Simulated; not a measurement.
# Mn: one candidate structure, part 2 of 4

Aim: relax Mn from this start, O type (P6_3/mmc, No. 194), and see where it ends.

DFT PBE, scalar-relativistic, plane waves, PAW. Earlier steps stand in the parts before.

**3. Rough relaxation on the coarse mesh**

Input file input.yaml:

```yaml
crystal:
  lattice:
    - [2.9657376432, 0.0, 0.0]
    - [-1.4828688216, 2.5684041399, 0.0]
    - [0.0, 0.0, 7.6141071831]
  atoms:
    - { symbol: Mn, position: [0.3333333333, 0.6666666667, 0.161] }
    - { symbol: Mn, position: [0.6666666667, 0.3333333333, 0.661] }
    - { symbol: Mn, position: [0.3333333333, 0.6666666667, 0.339] }
    - { symbol: Mn, position: [0.6666666667, 0.3333333333, 0.839] }
basis:
  ecutwfc: 420
kpoints:
  mp_grid: { grid: [6, 6, 2] }
hamiltonian:
  xc: pbe
scf:
  occupations: { method: gaussian, width: 0.1 }
  lower_state_search: "off"
output:
  forces: true
  stress: true
  eigenvalues: true
relax:
  adjacent_minimum: "off"
  f_tol: 0.04
  max_steps: 70
  cell: { stress_tol: 0.4 }
```

What it wrote:

```text
Warning: RAYON_NUM_THREADS=1 ignored (pool sized by the plan → 1); use --threads N
Engine: dft, x86_64-unknown-linux-gnu
Pseudopotentials: kind: paw
Pseudopotential: Mn, paw, valence charge 15, recommended cutoff 420 eV (normal), Mn.paw
Functional definition: PBE
  parameter kappa = 0.804
  parameter beta = 0.06672455060314922
  exchange = pbe_x(kappa = kappa, mu = beta*pi^2/3)
  correlation = pbe_c(beta = beta)
Crystal: 4 atoms, lattice volume = 57.998 Å³
Basis set: ecut = 420 eV, 1117 PW (Γ), exchange–correlation on 40×40×108 points (8 copies of the dense FFT grid, shifted against one another)
Bands: 36, of which v1, the nominal top of the filled ones, is band 30 counted from 1 (29 counted from 0)
Symmetry: 24 space group operations
Space group: P63/mmc (ITA 194), of the structure as read, at distance tolerance 3.9e-5 Å
k-points: 14 of 72
Non-local potential: Mn, projectors of the file, l = 0: 3, l = 1: 2, l = 2: 3, l = 3: 1
PAW form: soft (Blöchl's): semilocal exchange-correlation on the pseudo side does not see the compensation charge
PAW one-centre angular grid: Mn, 590 points (default); XC on 64 Gauss nodes
Initial density: superposition of atomic densities (neutral atoms: chi_scale 0, normalization atom), corrected by the library's trained network
Initial wavefunctions: pseudopotential atomic-orbital guess
Functional: x = pbe(κ = 0.804, μ = 0.2195149727645171), c = pbe(β = 0.06672455060314922)
SCF iter   1: F=—  HF=-15589.092468 eV  |F-HF|=—  |Δ(HF+E_count)|=         —  Δρ=3.29e-1  dr2=3.93e1  ethr=1.77e-3  ⟨swp⟩=4.6  Hψ=2219  notcnv=0
preconditioner: auto → Kerker (q_TF=auto, 2.744 Å⁻¹)  [metal: Δε(μ)=0.034 eV  Ē_g=5.579 eV  σ=0.100 eV  W_gap=0.19  n_scr=24 (ndim 8)  ℏωp=25.8 eV  f_vac=0.000  D(μ)=7.86/eV (n_scr^D=126)]
SCF iter   2: F=—  HF=-15579.858504 eV  |F-HF|=—  |Δ(HF+E_count)|=    9.23e0  Δρ=8.12e-2  dr2=3.42e0  ethr=1.77e-3  ⟨swp⟩=3.8  Hψ=1259  notcnv=0  defer=10
SCF iter   3: F=—  HF=-15579.052528 eV  |F-HF|=—  |Δ(HF+E_count)|=   8.06e-1  Δρ=3.40e-2  dr2=1.11e0  ethr=1.77e-3  ⟨swp⟩=3.0  Hψ=967  notcnv=0  defer=13
SCF iter   4: F=—  HF=-15578.881679 eV  |F-HF|=—  |Δ(HF+E_count)|=   1.71e-1  Δρ=1.30e-2  dr2=1.40e-1  ethr=1.77e-3  ⟨swp⟩=2.5  Hψ=720  notcnv=0  defer=13
SCF iter   5: F=—  HF=-15578.845000 eV  |F-HF|=—  |Δ(HF+E_count)|=   3.67e-2  Δρ=3.34e-3  dr2=5.01e-3  ethr=2.33e-4  ⟨swp⟩=2.2  Hψ=850  notcnv=0  defer=11
SCF iter   6: F=—  HF=-15578.845042 eV  |F-HF|=—  |Δ(HF+E_count)|=   4.22e-5  Δρ=9.97e-4  dr2=4.35e-4  ethr=8.35e-6  ⟨swp⟩=2.0  Hψ=690  notcnv=0  defer=11
SCF iter   7: F=—  HF=-15578.844978 eV  |F-HF|=—  |Δ(HF+E_count)|=   6.36e-5  Δρ=1.66e-4  dr2=1.46e-5  ethr=7.26e-7  ⟨swp⟩=2.0  Hψ=740  notcnv=0  defer=11
SCF iter   8: F=—  HF=-15578.844990 eV  |F-HF|=—  |Δ(HF+E_count)|=   1.19e-5  Δρ=9.60e-5  dr2=3.65e-6  ethr=2.44e-8  ⟨swp⟩=2.2  Hψ=808  notcnv=0  defer=11
SCF iter   9: F=-15578.844990 eV  HF=-15578.844990 eV  |F-HF|=3.49e-8  |Δ(HF+E_count)|=   6.49e-7  Δρ=1.32e-5  dr2=7.14e-8  ethr=1.67e-10  ⟨swp⟩=8.6  Hψ=2756  notcnv=0
SCF 1 converged in 9 iterations: F = -15578.844990 eV  dr2 = 7.14e-8
relax step   1: F+E_penalty+E_count = -15578.84498969 eV  Δ(F+E_penalty+E_count) = +0.000e0 eV  max|allowed force component| = 4.929e1 eV/Å  Δτ_max = 0.0000 Å  P = +110.378 GPa  Ω = 57.998 Å³  (9 SCF iters, dr2 threshold 1.00e-7 eV, accepted)
Crystal: 4 atoms, lattice volume = 50.384 Å³
Basis set: ecut = 420 eV, 997 PW (Γ), exchange–correlation on 40×40×108 points (8 copies of the dense FFT grid, shifted against one another)
Initial density: handed on by an earlier stage of this run
Initial wavefunctions: those handed on with the density
SCF iter   1: F=—  HF=-15591.308413 eV  |F-HF|=—  |Δ(HF+E_count)|=         —  Δρ=8.93e-2  dr2=2.65e0  ethr=3.10e-3  ⟨swp⟩=7.9  Hψ=2354  notcnv=0
preconditioner: auto → Kerker (q_TF=auto, 2.809 Å⁻¹)  [metal: Δε(μ)=0.022 eV  Ē_g=4.262 eV  σ=0.100 eV  W_gap=0.12  n_scr=24 (ndim 8)  ℏωp=27.7 eV  f_vac=0.000  D(μ)=8.27/eV (n_scr^D=150)]
SCF iter   2: F=—  HF=-15590.875015 eV  |F-HF|=—  |Δ(HF+E_count)|=   4.33e-1  Δρ=3.63e-2  dr2=5.53e-1  ethr=3.10e-3  ⟨swp⟩=2.7  Hψ=880  notcnv=0  defer=14
SCF iter   3: F=—  HF=-15590.755967 eV  |F-HF|=—  |Δ(HF+E_count)|=   1.19e-1  Δρ=1.03e-2  dr2=6.98e-2  ethr=9.22e-4  ⟨swp⟩=2.1  Hψ=809  notcnv=0  defer=14
SCF iter   4: F=—  HF=-15590.739649 eV  |F-HF|=—  |Δ(HF+E_count)|=   1.63e-2  Δρ=3.23e-3  dr2=3.51e-3  ethr=1.16e-4  ⟨swp⟩=2.1  Hψ=778  notcnv=0  defer=13
SCF iter   5: F=—  HF=-15590.740029 eV  |F-HF|=—  |Δ(HF+E_count)|=   3.80e-4  Δρ=9.39e-4  dr2=4.29e-4  ethr=5.84e-6  ⟨swp⟩=2.0  Hψ=994  notcnv=0  defer=13
SCF iter   6: F=—  HF=-15590.739904 eV  |F-HF|=—  |Δ(HF+E_count)|=   1.25e-4  Δρ=2.33e-4  dr2=2.94e-5  ethr=7.14e-7  ⟨swp⟩=2.0  Hψ=651  notcnv=0  defer=13
SCF iter   7: F=—  HF=-15590.739908 eV  |F-HF|=—  |Δ(HF+E_count)|=   3.84e-6  Δρ=7.20e-5  dr2=2.09e-6  ethr=4.90e-8  ⟨swp⟩=2.1  Hψ=761  notcnv=0  defer=13
SCF iter   8: F=-15590.739907 eV  HF=-15590.739907 eV  |F-HF|=4.29e-8  |Δ(HF+E_count)|=   3.56e-7  Δρ=2.12e-5  dr2=1.31e-7  ethr=6.67e-10  ⟨swp⟩=8.5  Hψ=2448  notcnv=0
the search or the solves at the SCF's close seem to have found levels that the self-consistency loop had missed (the run counts 1). By its estimate they hold under 1e-12 electrons; where the run keeps them, the occupations were computed again with them
SCF 2 converged in 8 iterations: F = -15590.739907 eV  dr2 = 1.31e-7
relax step   2: F+E_penalty+E_count = -15590.73990727 eV  Δ(F+E_penalty+E_count) = -1.189e1 eV  max|allowed force component| = 7.131e0 eV/Å  Δτ_max = 0.1639 Å  P = +18.438 GPa  Ω = 50.384 Å³  energy of the carried Pulay correction = +1.482e-1 eV  (8 SCF iters, dr2 threshold 4.00e-7 eV, accepted)
Crystal: 4 atoms, lattice volume = 46.871 Å³
Basis set: ecut = 420 eV, 931 PW (Γ), exchange–correlation on 40×40×108 points (8 copies of the dense FFT grid, shifted against one another)
iter 1 solved again at ethr=5.29e-4 eV; its pass at ethr=3.10e-3 eV (dr2=3.17e-1 eV) is discarded
SCF iter   1: F=—  HF=-15592.160930 eV  |F-HF|=—  |Δ(HF+E_count)|=         —  Δρ=3.09e-2  dr2=3.15e-1  ethr=5.29e-4  ⟨swp⟩=1.9  Hψ=3090  notcnv=0
preconditioner: auto → Kerker (q_TF=auto, 2.843 Å⁻¹)  [metal: Δε(μ)=0.048 eV  Ē_g=4.167 eV  σ=0.100 eV  W_gap=0.26  n_scr=24 (ndim 8)  ℏωp=28.7 eV  f_vac=0.000  D(μ)=9.70/eV (n_scr^D=188)]
SCF iter   2: F=—  HF=-15592.099107 eV  |F-HF|=—  |Δ(HF+E_count)|=   6.18e-2  Δρ=8.66e-3  dr2=3.18e-2  ethr=5.25e-4  ⟨swp⟩=2.9  Hψ=806  notcnv=0
SCF iter   3: F=—  HF=-15592.089473 eV  |F-HF|=—  |Δ(HF+E_count)|=   9.63e-3  Δρ=3.57e-3  dr2=6.17e-3  ethr=5.30e-5  ⟨swp⟩=2.1  Hψ=768  notcnv=0
SCF iter   4: F=—  HF=-15592.087712 eV  |F-HF|=—  |Δ(HF+E_count)|=   1.76e-3  Δρ=1.28e-3  dr2=5.21e-4  ethr=1.03e-5  ⟨swp⟩=2.0  Hψ=760  notcnv=0
SCF iter   5: F=—  HF=-15592.087724 eV  |F-HF|=—  |Δ(HF+E_count)|=   1.16e-5  Δρ=2.55e-4  dr2=3.30e-5  ethr=8.69e-7  ⟨swp⟩=2.0  Hψ=767  notcnv=0
SCF iter   6: F=—  HF=-15592.087725 eV  |F-HF|=—  |Δ(HF+E_count)|=   1.45e-6  Δρ=5.45e-5  dr2=1.23e-6  ethr=5.50e-8  ⟨swp⟩=2.0  Hψ=901  notcnv=0
SCF iter   7: F=-15592.087725 eV  HF=-15592.087725 eV  |F-HF|=4.62e-8  |Δ(HF+E_count)|=   2.42e-7  Δρ=1.17e-5  dr2=6.99e-8  ethr=6.67e-10  ⟨swp⟩=7.1  Hψ=2588  notcnv=0
SCF 3 converged in 7 iterations: F = -15592.087725 eV  dr2 = 6.99e-8
relax step   3: F+E_penalty+E_count = -15592.08772497 eV  Δ(F+E_penalty+E_count) = -1.348e0 eV  max|allowed force component| = 4.968e0 eV/Å  Δτ_max = 0.0041 Å  P = +19.788 GPa  Ω = 46.871 Å³  energy of the carried Pulay correction = +2.270e-1 eV  (7 SCF iters, dr2 threshold 4.00e-7 eV, accepted)
[... from here on, the SCF cycles and remarks between the steps are left out ...]
relax step   4: F+E_penalty+E_count = -15593.23714714 eV  Δ(F+E_penalty+E_count) = -1.149e0 eV  max|allowed force component| = 3.039e0 eV/Å  Δτ_max = 0.0039 Å  P = +15.095 GPa  Ω = 45.419 Å³  energy of the carried Pulay correction = +2.618e-1 eV  (7 SCF iters, dr2 threshold 4.00e-7 eV, accepted)
relax step   5: F+E_penalty+E_count = -15593.72233131 eV  Δ(F+E_penalty+E_count) = -4.852e-1 eV  max|allowed force component| = 1.189e0 eV/Å  Δτ_max = 0.0066 Å  P = +10.716 GPa  Ω = 44.882 Å³  energy of the carried Pulay correction = +2.750e-1 eV  (7 SCF iters, dr2 threshold 4.00e-7 eV, accepted)
relax step   6: F+E_penalty+E_count = -15593.72823759 eV  Δ(F+E_penalty+E_count) = -5.906e-3 eV  max|allowed force component| = 5.532e-1 eV/Å  Δτ_max = 0.0024 Å  P = -2.003 GPa  Ω = 47.250 Å³  energy of the carried Pulay correction = +2.181e-1 eV  (6 SCF iters, dr2 threshold 4.00e-7 eV, accepted)
relax step   7: F+E_penalty+E_count = -15593.78586604 eV  Δ(F+E_penalty+E_count) = -5.763e-2 eV  max|allowed force component| = 2.072e-1 eV/Å  Δτ_max = 0.0258 Å  P = -2.080 GPa  Ω = 46.629 Å³  energy of the carried Pulay correction = +2.327e-1 eV  (7 SCF iters, dr2 threshold 4.00e-7 eV, accepted)
relax step   8: F+E_penalty+E_count = -15593.81906716 eV  Δ(F+E_penalty+E_count) = -3.320e-2 eV  max|allowed force component| = 6.874e-2 eV/Å  Δτ_max = 0.0154 Å  P = +0.724 GPa  Ω = 45.682 Å³  energy of the carried Pulay correction = +2.554e-1 eV  (6 SCF iters, dr2 threshold 4.00e-7 eV, accepted)
relax step   9: F+E_penalty+E_count = -15593.81487288 eV  Δ(F+E_penalty+E_count) = +4.194e-3 eV  max|allowed force component| = 1.461e-2 eV/Å  Δτ_max = 0.0038 Å  P = -0.005 GPa  Ω = 45.914 Å³  energy of the carried Pulay correction = +2.498e-1 eV  (6 SCF iters, dr2 threshold 4.00e-7 eV, accepted)
relax step  10: F+E_penalty+E_count = -15593.81495451 eV  Δ(F+E_penalty+E_count) = -8.164e-5 eV  max|allowed force component| = 1.589e-2 eV/Å  Δτ_max = 0.0000 Å  P = -3.655 GPa  Ω = 45.914 Å³  stress off target by 3.85e0 GPa  SCF on the basis re-selected at this cell (its energy is not comparable with the rows above)  (6 SCF iters)
relax step  11: F+E_penalty+E_count = -15593.82478030 eV  Δ(F+E_penalty+E_count) = -9.826e-3 eV  max|allowed force component| = 5.685e-3 eV/Å  Δτ_max = 0.0051 Å  P = -0.146 GPa  Ω = 45.131 Å³  energy of the carried Pulay correction = +2.210e-4 eV  (6 SCF iters, dr2 threshold 4.00e-7 eV, accepted)
iter 1 solved again at ethr=7.65e-8 eV; its pass at ethr=3.10e-3 eV (dr2=4.59e-5 eV) is discarded
SCF iter   1: F=—  HF=-15593.824534 eV  |F-HF|=—  |Δ(HF+E_count)|=         —  Δρ=3.81e-5  dr2=9.08e-8  ethr=7.65e-8  ⟨swp⟩=3.1  Hψ=3074  notcnv=0
preconditioner: auto → none  [insulator: Δε(μ)=0.149 eV  Ē_g=3.515 eV  σ=0.100 eV  W_gap=0.64  n_scr=6 (ndim 8)  ℏωp=29.2 eV  f_vac=0.000  D(μ)=7.52/eV (n_scr^D=122)  ε∞_Penn≈70.2]
SCF iter   2: F=—  HF=-15593.824536 eV  |F-HF|=—  |Δ(HF+E_count)|=   2.66e-6  Δρ=1.78e-5  dr2=3.04e-8  ethr=1.51e-10  ⟨swp⟩=2.2  Hψ=950  notcnv=0
SCF iter   3: F=—  HF=-15593.824536 eV  |F-HF|=—  |Δ(HF+E_count)|=   1.08e-8  Δρ=8.35e-6  dr2=4.82e-9  ethr=5.06e-11  ⟨swp⟩=2.0  Hψ=698  notcnv=0
iter 4 did not close the SCF: its close was put off for the readings that it lacked (scf_convergence_deferred on its scf_iter line)
SCF iter   4: F=-15593.824536 eV  HF=-15593.824536 eV  |F-HF|=7.28e-12  |Δ(HF+E_count)|=   3.47e-9  Δρ=1.26e-6  dr2=2.68e-10  ethr=8.03e-12  ⟨swp⟩=2.5  Hψ=941  notcnv=0
iter 5 did not close the SCF: its close was put off for the readings that it lacked (scf_convergence_deferred on its scf_iter line)
SCF iter   5: F=-15593.824536 eV  HF=-15593.824536 eV  |F-HF|=9.46e-11  |Δ(HF+E_count)|=  1.13e-10  Δρ=4.57e-7  dr2=1.37e-10  ethr=1.00e-12  ⟨swp⟩=2.0  Hψ=704  notcnv=0
SCF iter   6: F=-15593.824536 eV  HF=-15593.824536 eV  |F-HF|=3.64e-12  |Δ(HF+E_count)|=  1.82e-11  Δρ=7.01e-8  dr2=1.22e-12  ethr=1.00e-12  ⟨swp⟩=2.2  Hψ=1575  notcnv=0
SCF 12 converged in 6 iterations: F = -15593.824536 eV  dr2 = 1.22e-12
relax step  12: F+E_penalty+E_count = -15593.82453617 eV  Δ(F+E_penalty+E_count) = +2.441e-4 eV  max|allowed force component| = 5.529e-3 eV/Å  Δτ_max = 0.0000 Å  P = -0.143 GPa  Ω = 45.131 Å³  stress off target by 3.61e-1 GPa  SCF on the basis re-selected at this cell (its energy is not comparable with the rows above)  (6 SCF iters)
basis re-selected at this cell: Δ(F+E_penalty+E_count) = +2.441e-4 eV, ΔP = +0.003 GPa vs the last step (what re-selecting the basis moved, of the pressure what is left beyond the Pulay correction that the steps carried, after the strain that the cell walked since its last selection, with what the two solves' SCF thresholds leave and, on support functions, any second-order correction that the steps lacked; it is no measure of the basis error at this ecutwfc). This SCF's stress stands 3.61e-1 GPa from its target on what of the cell is left free (relax.cell.stress_tol is 4.00e-1 GPa) and its largest allowed force component is 5.53e-3 eV/Å (relax.f_tol is 4.00e-2 eV/Å): within both
SCF converged after 6 iterations
Free energy (F): -15593.824536 eV
Harris-Foulkes:  -15593.824536 eV  (|F-HF|=3.64e-12)
Internal energy: -15593.786951 eV  (E = F + TS)
E sigma→0 (E₀):  -15593.805744 eV
Entropy (-TS):   -0.037585 eV (-9.396 meV/atom)
Fermi energy:    19.409474 eV
--- Per-component energies (eV) ---
  E_band       = -689.247020
  E_kinetic    = 1240.012609
  E_local      = -6681.024360  (includes V_loc(G=0)·N_el)
  E_nonlocal   = 954.999061
  E_hartree    = 2787.178798
  E_xc         = -461.734178
  E_vxc        = -591.651405  (∫ρ·V_xc dr)
  E_paw        = -5193.470565  (= ΣΔE_a)
  E_vpaw       = -1185.940432  (= ΣTr[D̂ρ^β])
  E_aug_tail   = -0.000037  (compensation charges beyond the density's cutoff)
  E_ewald      = -8239.748279
  E_smearing   = -0.037585  (= −TS)
  E_closure    = 0.000000  (closes the sum)
  Σ components = -15593.824536   (vs F -15593.824536, Δ=0.00e0)
--- Forces (eV/Å), atoms counted from 1 ---
  atom   1  Mn     0.00000000    -0.00000000     0.00552913
  atom   2  Mn     0.00000000     0.00000000     0.00552913
  atom   3  Mn     0.00000000    -0.00000000    -0.00552913
  atom   4  Mn     0.00000000     0.00000000    -0.00552913
  max |Σ_I F_I| component: 6.48e-17 eV/Å
--- Stress (GPa, compression-positive) ---
       -0.033831       0.000000       0.000000
       -0.000000      -0.033831      -0.000000
        0.000000      -0.000000      -0.360925
  P = ⅓ Tr σ = -0.1429 GPa (-1.429 kbar)
--- Band table (eV; the first three rows and the last of 14) ---
  k-point 0: bands = ["-60.0108", "-59.9750", "-59.7062", "-59.6689", "-29.5542", "-29.3385", "-28.3583", "-28.3583", "-28.3350", "-28.3350", "-28.1849", "-28.1849", "-28.1611", "-28.1611", "-28.1146", "-27.8792", "11.1494", "13.0088", "13.4636", "15.9954", "16.2292", "16.7592", "18.1282", "18.1282", "18.1989", "18.1989", "18.6951", "18.7904", "18.7904", "18.7954", "18.7954", "18.9356", "18.9356", "19.1611", "19.1611", "19.6527"]
  k-point 1: bands = ["-59.9940", "-59.9940", "-59.6864", "-59.6864", "-29.4550", "-29.4550", "-28.3475", "-28.3475", "-28.3475", "-28.3475", "-28.1722", "-28.1722", "-28.1722", "-28.1722", "-27.9883", "-27.9883", "11.7349", "11.7349", "14.8181", "14.8181", "16.9386", "16.9386", "18.2178", "18.2178", "18.2178", "18.2178", "18.6423", "18.6423", "18.6423", "18.6423", "18.8990", "18.8990", "19.1293", "19.1293", "19.1293", "19.1293"]
  k-point 2: bands = ["-59.9849", "-59.9535", "-59.6821", "-59.6493", "-29.5178", "-29.3293", "-28.4972", "-28.4754", "-28.3936", "-28.3648", "-28.3142", "-28.2962", "-28.2178", "-28.1882", "-28.0772", "-27.8775", "12.1361", "13.7787", "14.2252", "16.1891", "16.4383", "16.7350", "17.0964", "17.7080", "17.9369", "18.3671", "18.3692", "18.5228", "18.6188", "18.8763", "18.9425", "19.0887", "19.2726", "19.2980", "19.4466", "20.4963"]
  k-point 13: bands = ["-59.8857", "-59.8857", "-59.5886", "-59.5886", "-29.3427", "-29.3427", "-28.7367", "-28.7367", "-28.7354", "-28.7354", "-28.5213", "-28.5213", "-28.5205", "-28.5205", "-27.9244", "-27.9244", "15.8387", "15.8387", "15.9285", "15.9285", "16.4887", "16.4887", "16.7718", "16.7718", "17.1590", "17.1590", "18.8016", "18.8016", "18.9518", "18.9518", "20.0565", "20.0565", "20.2053", "20.2053", "21.5310", "21.5310"]
--- Relaxed structure (10 steps of the walk, 10 accepted, 2 SCFs on fresh bases) ---
  F+E_penalty+E_count = -15593.82453617 eV   max|allowed force component| = 5.529e-3 eV/Å   (the final SCF, on the basis selected at the relaxed cell)
  cell:  # Å, volume = 45.1308 Å³
    - [2.5032184818243475, -1.223593900002123e-32, 9.837322982241796e-35]
    - [-1.2516092409121737, 2.1678507964826, 1.2287191262668757e-33]
    - [2.5255919637509863e-34, 3.788387945626483e-33, 8.316577469154234]
  atoms:
    - { symbol: Mn, position: [0.33333333333333337, 0.6666666666666667, 0.13229212054446934] }
    - { symbol: Mn, position: [0.6666666666666667, 0.33333333333333337, 0.6322921205444689] }
    - { symbol: Mn, position: [0.33333333333333337, 0.6666666666666667, 0.36770787945553074] }
    - { symbol: Mn, position: [0.6666666666666667, 0.33333333333333337, 0.867707879455531] }
```

Wall time 18 s (1 thread of an x86-64 CPU, shared host); peak memory 0.39 GiB.

Step by step:

| step | E - E(step 1) (eV/cell) | largest force component (eV/Å) | pressure (GPa) | volume (Å³) |
| --- | --- | --- | --- | --- |
| 1 | 0.0000 | 49.2896 | 110.38 | 58.00 |
| 2 | -11.8949 | 7.1310 | 18.44 | 50.38 |
| 3 | -13.2427 | 4.9677 | 19.79 | 46.87 |
| 4 | -14.3922 | 3.0392 | 15.10 | 45.42 |
| 5 | -14.8773 | 1.1888 | 10.72 | 44.88 |
| 6 | -14.8832 | 0.5532 | -2.00 | 47.25 |
| 7 | -14.9409 | 0.2072 | -2.08 | 46.63 |
| 8 | -14.9741 | 0.0687 | 0.72 | 45.68 |
| 9 | -14.9699 | 0.0146 | -0.01 | 45.91 |
| 10 | -14.9700 | 0.0159 | -3.66 | 45.91 |
| 11 | -14.9798 | 0.0057 | -0.15 | 45.13 |
| 12 | -14.9795 | 0.0055 | -0.14 | 45.13 |

Step 1 is the start. Steps 10, 12 each repeat the geometry before them on a plane-wave basis chosen anew, so the energy can jump there without any move. The walk judges its steps with a correction for the finite basis (Pulay term) that this column leaves out, so accepted steps can climb here and lower ones be refused.

|  | before | after | change |
| --- | --- | --- | --- |
| a (Å) | 2.966 | 2.503 | -15.6 % |
| b (Å) | 2.966 | 2.503 | -15.6 % |
| c (Å) | 7.614 | 8.317 | +9.2 % |
| volume (Å³/atom) | 14.50 | 11.28 | -22.2 % |
| shortest distance (Å) | 1.355 | 1.958 | +44.5 % |
| space group (0.01 Å) | P6_3/mmc | P6_3/mmc | same |

The run keeps the 24 symmetry operations of the start, so it could not have lowered the symmetry.

(Part 2 of 4 ends here.)
